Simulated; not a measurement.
**CHBClN: atomisation energy, by script**

Wanted for CHBClN: an atomisation energy. SMILES: N#CBCl.

All numbers are computed with the Python package of the program. Level of theory: CAM-B3LYP/aug-cc-pVDZ.

### Step 1. Starting point

Bond lengths: N1–C2 1.218 Å, C2–B3 1.558 Å, B3–Cl4 1.748 Å, B3–H5 1.187 Å. Angles: N1–C2–B3 178.8°, C2–B3–Cl4 120.7°, C2–B3–H5 117.9°, Cl4–B3–H5 121.1°.

No structure file is read: the coordinates are typed or built in the script.

### Step 2. The script

Contents of chbcln_tae.py:

```python
'''Atomisation energy of CHBClN at the given geometry.'''

from collections import Counter

import dft as az


def total_energy(molecule, charge=0, unpaired=0):
    calc = (
        molecule.calculation()
        .basis(gaussian='aug-cc-pVDZ')
        .functional('cam_b3lyp')
    )
    if charge:
        calc = calc.charge(charge)
    if unpaired:
        calc = calc.spin('collinear', total=unpaired)
    report = calc.run(threads=1, backend='cpu').report
    if report['published_state_doubts']:
        print('  doubts:', report['published_state_doubts'])
    return report['free_energy_ev']

geometry = (
    az.Crystal.molecule()
    .atom('N', [1.1011, -1.4565, 1.2445])
    .atom('C', [0.5175, -0.6143, 0.5867])
    .atom('B', [-0.2161, 0.4505, -0.2816])
    .atom('Cl', [-1.6256, 0.0181, -1.2207])
    .atom('H', [0.2731, 1.5286, -0.3703])
)

# Hund ground states
unpaired = {'N': 3, 'C': 2, 'B': 1, 'Cl': 1, 'H': 1}
counts = Counter(site.symbol for site in geometry.cartesian_sites)
atom_energy = {s: total_energy(az.Crystal.molecule().atom(s, (0, 0, 0)), 0, unpaired[s]) for s in counts}
whole = total_energy(geometry, 0, 0)
for s, e in atom_energy.items():
    print(f'{s:2s} x{counts[s]}  {e:14.5f} eV')
print(f'CHBClN: {whole:.5f} eV')
split = sum(counts[s] * e for s, e in atom_energy.items()) - whole
print(f'atomisation energy (no zero-point term): {split:.3f} eV, {split / sum(counts.values()):.3f} eV an atom')
```

### Step 3. The run

The run is started by

```bash
python chbcln_tae.py
```

The log of the run:

```text
N  x1     -1484.98944 eV
C  x1     -1029.45098 eV
B  x1      -670.44106 eV
Cl x1    -12521.60614 eV
H  x1       -13.55985 eV
CHBClN: -15741.38497 eV
atomisation energy (no zero-point term): 21.338 eV, 4.268 eV an atom
```

Run time: 4.8 s. Hardware: 1 thread of Arm Neoverse V2, shared host; peak memory 0.26 GiB.

### Step 4. What each run gave

The 6 runs, in the order started:

| run | system | unpaired or total moment | energy (eV) | <S²> | SCF cycles | CPU time (s) |
| --- | --- | --- | --- | --- | --- | --- |
| 1 | N | 3 | -1484.9894 | 3.75 | 13 | 0.19 |
| 2 | C | 2 | -1029.4510 | 2.00 | 13 | 0.2 |
| 3 | B | 1 | -670.4411 | 0.75 | 13 | 0.21 |
| 4 | Cl | 1 | -12521.6061 | 0.75 | 14 | 0.36 |
| 5 | H | 1 | -13.5598 | 0.75 | 10 | 0.09 |
| 6 | CHBClN | not set | -15741.3850 | 0.00 | 17 | 3.3 |

Totals carry meaning only in balanced differences at one level of theory.

### Step 5. Outcome

| quantity | value |
| --- | --- |
| atomisation energy, no zero point | 21.338 eV |
| runs compared | 6 |

**Reading.** Zero-point motion and spin-orbit terms of the atoms are left out, and both would lower it. 21.338 eV from the electronic energies, without the zero-point term. Reading the output:
- The geometry is a force-field or estimated start, not a minimum of this method, and the basis set is short of its limit. All parts are taken at fixed geometry, without zero-point energy.
- For Al to Cl the sets with a tight d function, cc-pV(X+d)Z, are usual.
